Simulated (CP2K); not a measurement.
# CH4BFO (SMILES OCBF) at PBE/DZVP-MOLOPT-SR-GTH (core potential)

Aim: the energy change on altering one bond length of CH4BFO at PBE/DZVP-MOLOPT-SR-GTH (core potential), from 2 runs. 

Program for the calculation: CP2K 2026.2.

1 further run of the same task is left out (set aside as unsound or not needed).

## Step 1: The molecule

The species is CH4BFO (8 atoms), meant as a singlet with charge 0. SMILES: `OCBF`. The shape is that of a PBE0-D4/def2-TZVP optimisation. This is one conformer, not always the lowest.

Bond lengths: O1–C2 1.408 Å, C2–B3 1.560 Å, B3–F4 1.317 Å, O1–H5 0.959 Å, C2–H6 1.105 Å, C2–H7 1.105 Å, B3–H8 1.201 Å. Angles: O1–C2–B3 113.4°, C2–B3–F4 121.5°, O1–C2–H6 112.5°, O1–C2–H7 112.5°, B3–C2–H6 106.7°, B3–C2–H7 106.6°, C2–O1–H5 108.9°, C2–B3–H8 120.7°, F4–B3–H8 117.8°, H6–C2–H7 104.5°.

## Step 2: A single-point energy at PBE/DZVP-MOLOPT-SR-GTH (core potential)

qs.inp

```
&GLOBAL
   PROJECT qs
   RUN_TYPE ENERGY
   PRINT_LEVEL MEDIUM
&END GLOBAL

&FORCE_EVAL
   METHOD QS
   &DFT
      BASIS_SET_FILE_NAME BASIS_MOLOPT
      POTENTIAL_FILE_NAME GTH_POTENTIALS
      &QS
         METHOD GPW
         EPS_DEFAULT 1.0E-10
      &END QS
      &MGRID
         CUTOFF 400
         REL_CUTOFF 50
         NGRIDS 4
      &END MGRID
      &POISSON
         PERIODIC NONE
         POISSON_SOLVER MULTIPOLE
      &END POISSON
      &SCF
         SCF_GUESS ATOMIC
         EPS_SCF 1.0E-06
         MAX_SCF 150
         ADDED_MOS 3
         &DIAGONALIZATION
            ALGORITHM STANDARD
         &END DIAGONALIZATION
         &MIXING
            METHOD BROYDEN_MIXING
            ALPHA 0.3
            NBUFFER 8
         &END MIXING
      &END SCF
      &XC
         &XC_FUNCTIONAL PBE
         &END XC_FUNCTIONAL
      &END XC
      &PRINT
         &MOMENTS
            PERIODIC F
            REFERENCE COM
            MAX_MOMENT 1
         &END MOMENTS
         &MO ON
            ENERGIES T
            OCCUPATION_NUMBERS T
            NDIGITS 6
            &EACH
               QS_SCF 0
            &END EACH
            ADD_LAST NUMERIC
         &END MO
         &HIRSHFELD OFF
         &END HIRSHFELD
      &END PRINT
   &END DFT
   &SUBSYS
      &CELL
         ABC 9.8 10.7 8.7
         PERIODIC NONE
      &END CELL
      &COORD
         O     -1.240500     0.762600    -0.169300
         C      0.117900     0.425000    -0.013600
         B      0.368600    -1.112000     0.076000
         F     -0.622900    -1.976700     0.007200
         H     -1.319100     1.717500    -0.217300
         H      0.563100     0.872000     0.893700
         H      0.744200     0.799800    -0.843400
         H      1.481000    -1.545400     0.210800
      &END COORD
      &TOPOLOGY
         &CENTER_COORDINATES
         &END CENTER_COORDINATES
      &END TOPOLOGY
      &KIND O
         BASIS_SET DZVP-MOLOPT-SR-GTH-q6
         POTENTIAL GTH-PBE-q6
      &END KIND
      &KIND C
         BASIS_SET DZVP-MOLOPT-SR-GTH-q4
         POTENTIAL GTH-PBE-q4
      &END KIND
      &KIND B
         BASIS_SET DZVP-MOLOPT-SR-GTH-q3
         POTENTIAL GTH-PBE-q3
      &END KIND
      &KIND F
         BASIS_SET DZVP-MOLOPT-SR-GTH-q7
         POTENTIAL GTH-PBE-q7
      &END KIND
      &KIND H
         BASIS_SET DZVP-MOLOPT-SR-GTH-q1
         POTENTIAL GTH-PBE-q1
      &END KIND
   &END SUBSYS
&END FORCE_EVAL
```

Launch:

```console
$ OMP_NUM_THREADS=1 cp2k.psmp qs.inp > qs.out
```

What it wrote:

```text
CP2K| version string:                                       CP2K version 2026.2
[...]
 GLOBAL| Method name                                                        CP2K
[...]
 GLOBAL| Run type                                                         ENERGY
[...]
 DFT| Spin restricted Kohn-Sham (RKS) calculation                            RKS
 DFT| Multiplicity                                                             1
[...]
 DFT| Charge                                                                   0
[...]
 FUNCTIONAL| PBE:
 QS| Method:                                                                 GPW
[...]
 QS| Density cutoff [a.u.]:                                                200.0
[...]
 QS| Relative density cutoff [a.u.]:                                        25.0
[...]
                             - Atoms:                                          8
[...]
                             - Spherical basis functions:                     72
[...]
 Number of electrons:                                                         24
[...]
     1 NoMix/Diag. 0.30E+00    0.9     1.34466342       -50.5908822917 -5.06E+01
[...]
    20 Broy./Diag. 0.30E+00    1.1     0.00000076       -51.1814584532 -6.00E-06
  *** SCF run converged in    20 steps ***
[...]
  Overlap energy of the core charge distribution:               0.00000301158791
  Self energy of the core charge distribution:               -130.87498254729951
  Core Hamiltonian energy:                                     38.31728838274458
  Hartree energy:                                              53.81882743497759
  Exchange-correlation energy:                                -12.44259473523132
  Total energy:                                               -51.18145845322074
[...]
                     Mulliken Population Analysis
 #  Atom  Element  Kind  Atomic population                           Net charge
       1     O        1          6.215042                             -0.215042
       2     C        2          4.203939                             -0.203939
       3     B        3          2.790815                              0.209185
       4     F        4          7.173188                             -0.173188
       5     H        5          0.859357                              0.140643
       6     H        5          0.912212                              0.087788
       7     H        5          0.912198                              0.087802
       8     H        5          0.933249                              0.066751
 # Total charge                             24.000000                 -0.000000
[...]
  Dipole moment [Debye]
    X=  0.1534183E+01 Y=  0.2088073E+01 Z=  0.7479338E-01  Total=      2.5921729
 ENERGY| Total FORCE_EVAL ( QS ) energy [hartree]            -51.181458453220742
[...]
```

Run time: 22 s. Hardware: 1 thread of Arm Neoverse V2, shared host; peak memory 1.3 GiB.

## Step 3: The distorted shape at the same level

molecule.inp

```
&GLOBAL
  PROJECT molecule
  RUN_TYPE ENERGY
  PRINT_LEVEL MEDIUM
&END GLOBAL

&FORCE_EVAL
  METHOD QUICKSTEP
  &DFT
    BASIS_SET_FILE_NAME BASIS_MOLOPT
    POTENTIAL_FILE_NAME GTH_POTENTIALS
    CHARGE 0
    MULTIPLICITY 1
    ! Quickstep
    &QS
      METHOD GPW
      EPS_DEFAULT 1.0E-10
    &END QS
    ! plane-wave cutoff in Ry
    &MGRID
      CUTOFF 400
      REL_CUTOFF 50
      NGRIDS 4
    &END MGRID
    &POISSON
      PERIODIC NONE
      POISSON_SOLVER MULTIPOLE
    &END POISSON
    &SCF
      SCF_GUESS ATOMIC
      EPS_SCF 1.0E-06
      MAX_SCF 150
      ADDED_MOS 3
      &DIAGONALIZATION
        ALGORITHM STANDARD
      &END DIAGONALIZATION
      &MIXING
        METHOD BROYDEN_MIXING
        ALPHA 0.4
        NBUFFER 4
      &END MIXING
    &END SCF
    ! functional
    &XC
      &XC_FUNCTIONAL PBE
      &END XC_FUNCTIONAL
    &END XC
    ! extra output
    &PRINT
      &MOMENTS
        PERIODIC F
        REFERENCE COM
        MAX_MOMENT 1
      &END MOMENTS
      &MO ON
        ENERGIES T
        OCCUPATION_NUMBERS T
        NDIGITS 6
        &EACH
          QS_SCF 0
        &END EACH
        ADD_LAST NUMERIC
      &END MO
      &HIRSHFELD OFF
      &END HIRSHFELD
    &END PRINT
  &END DFT
  &SUBSYS
    ! box in angstrom
    &CELL
      ABC [angstrom] 9.8 11 8.7
      PERIODIC NONE
    &END CELL
    &COORD
      O     -1.216922     0.476160    -0.154902
      C      0.141478     0.138560     0.000798
      B      0.392178    -1.398440     0.090398
      F     -0.599322    -2.263140     0.021598
      H     -1.319100     1.717500    -0.217300
      H      0.586678     0.585560     0.908098
      H      0.767778     0.513360    -0.829002
      H      1.504578    -1.831840     0.225198
    &END COORD
    &TOPOLOGY
      &CENTER_COORDINATES
      &END CENTER_COORDINATES
    &END TOPOLOGY
    &KIND O
      BASIS_SET DZVP-MOLOPT-SR-GTH-q6
      POTENTIAL GTH-PBE-q6
    &END KIND
    &KIND C
      BASIS_SET DZVP-MOLOPT-SR-GTH-q4
      POTENTIAL GTH-PBE-q4
    &END KIND
    &KIND B
      BASIS_SET DZVP-MOLOPT-SR-GTH-q3
      POTENTIAL GTH-PBE-q3
    &END KIND
    &KIND F
      BASIS_SET DZVP-MOLOPT-SR-GTH-q7
      POTENTIAL GTH-PBE-q7
    &END KIND
    &KIND H
      BASIS_SET DZVP-MOLOPT-SR-GTH-q1
      POTENTIAL GTH-PBE-q1
    &END KIND
  &END SUBSYS
&END FORCE_EVAL
```

Launch:

```console
$ OMP_NUM_THREADS=1 cp2k.psmp -i molecule.inp -o molecule.out
```

What it wrote:

```text
CP2K| version string:                                       CP2K version 2026.2
[...]
 GLOBAL| Method name                                                        CP2K
[...]
 GLOBAL| Run type                                                         ENERGY
[...]
 DFT| Spin restricted Kohn-Sham (RKS) calculation                            RKS
 DFT| Multiplicity                                                             1
[...]
 DFT| Charge                                                                   0
[...]
 FUNCTIONAL| PBE:
 QS| Method:                                                                 GPW
[...]
 QS| Density cutoff [a.u.]:                                                200.0
[...]
 QS| Relative density cutoff [a.u.]:                                        25.0
[...]
                             - Atoms:                                          8
[...]
                             - Spherical basis functions:                     72
[...]
 Number of electrons:                                                         24
[...]
     1 NoMix/Diag. 0.40E+00    0.9     1.34030915       -50.4991768441 -5.05E+01
[...]
    21 Broy./Diag. 0.40E+00    1.0     0.00000064       -51.1433947716  5.13E-07
  *** SCF run converged in    21 steps ***
[...]
  Overlap energy of the core charge distribution:               0.00000297994721
  Self energy of the core charge distribution:               -130.87498254729951
  Core Hamiltonian energy:                                     38.00153407319296
  Hartree energy:                                              54.07304390111351
  Exchange-correlation energy:                                -12.34299317854035
  Total energy:                                               -51.14339477158619
[...]
                     Mulliken Population Analysis
 #  Atom  Element  Kind  Atomic population                           Net charge
       1     O        1          6.343049                             -0.343049
       2     C        2          4.191550                             -0.191550
       3     B        3          2.793593                              0.206407
       4     F        4          7.173134                             -0.173134
       5     H        5          0.741219                              0.258781
       6     H        5          0.912448                              0.087552
       7     H        5          0.912430                              0.087570
       8     H        5          0.932578                              0.067422
 # Total charge                             24.000000                 -0.000000
[...]
  Dipole moment [Debye]
    X=  0.1497846E+01 Y=  0.2296160E+01 Z=  0.6246670E-01  Total=      2.7422245
 ENERGY| Total FORCE_EVAL ( QS ) energy [hartree]            -51.143394771586195
[...]
```

It took 22 s on 1 thread of Arm Neoverse V2, shared host; peak memory 1.1 GiB.

## Step 4: What came out

Level: PBE/DZVP-MOLOPT-SR-GTH (core potential).

| quantity | value |
| --- | --- |
| first shape: total energy | -51.18146 Eh |
| first shape: dipole moment | 2.59 D |
| first shape: HOMO energy | -6.49 eV |
| first shape: LUMO energy | -1.39 eV |
| first shape: HOMO–LUMO gap | 5.10 eV |
| distorted shape: total energy | -51.14339 Eh |
| distorted shape: dipole moment | 2.74 D |
| distorted shape: HOMO energy | -6.22 eV |
| distorted shape: LUMO energy | -1.37 eV |
| distorted shape: HOMO–LUMO gap | 4.85 eV |
| energy change with the O1–H5 bond stretched from 0.959 to 1.247 Å | 1.036 eV |

In words: With the O1–H5 bond stretched from 0.959 to 1.247 Å the energy rises by 1.04 eV (100 kJ/mol). The first shape isn't relaxed at this level, so the change isn't measured from a minimum.
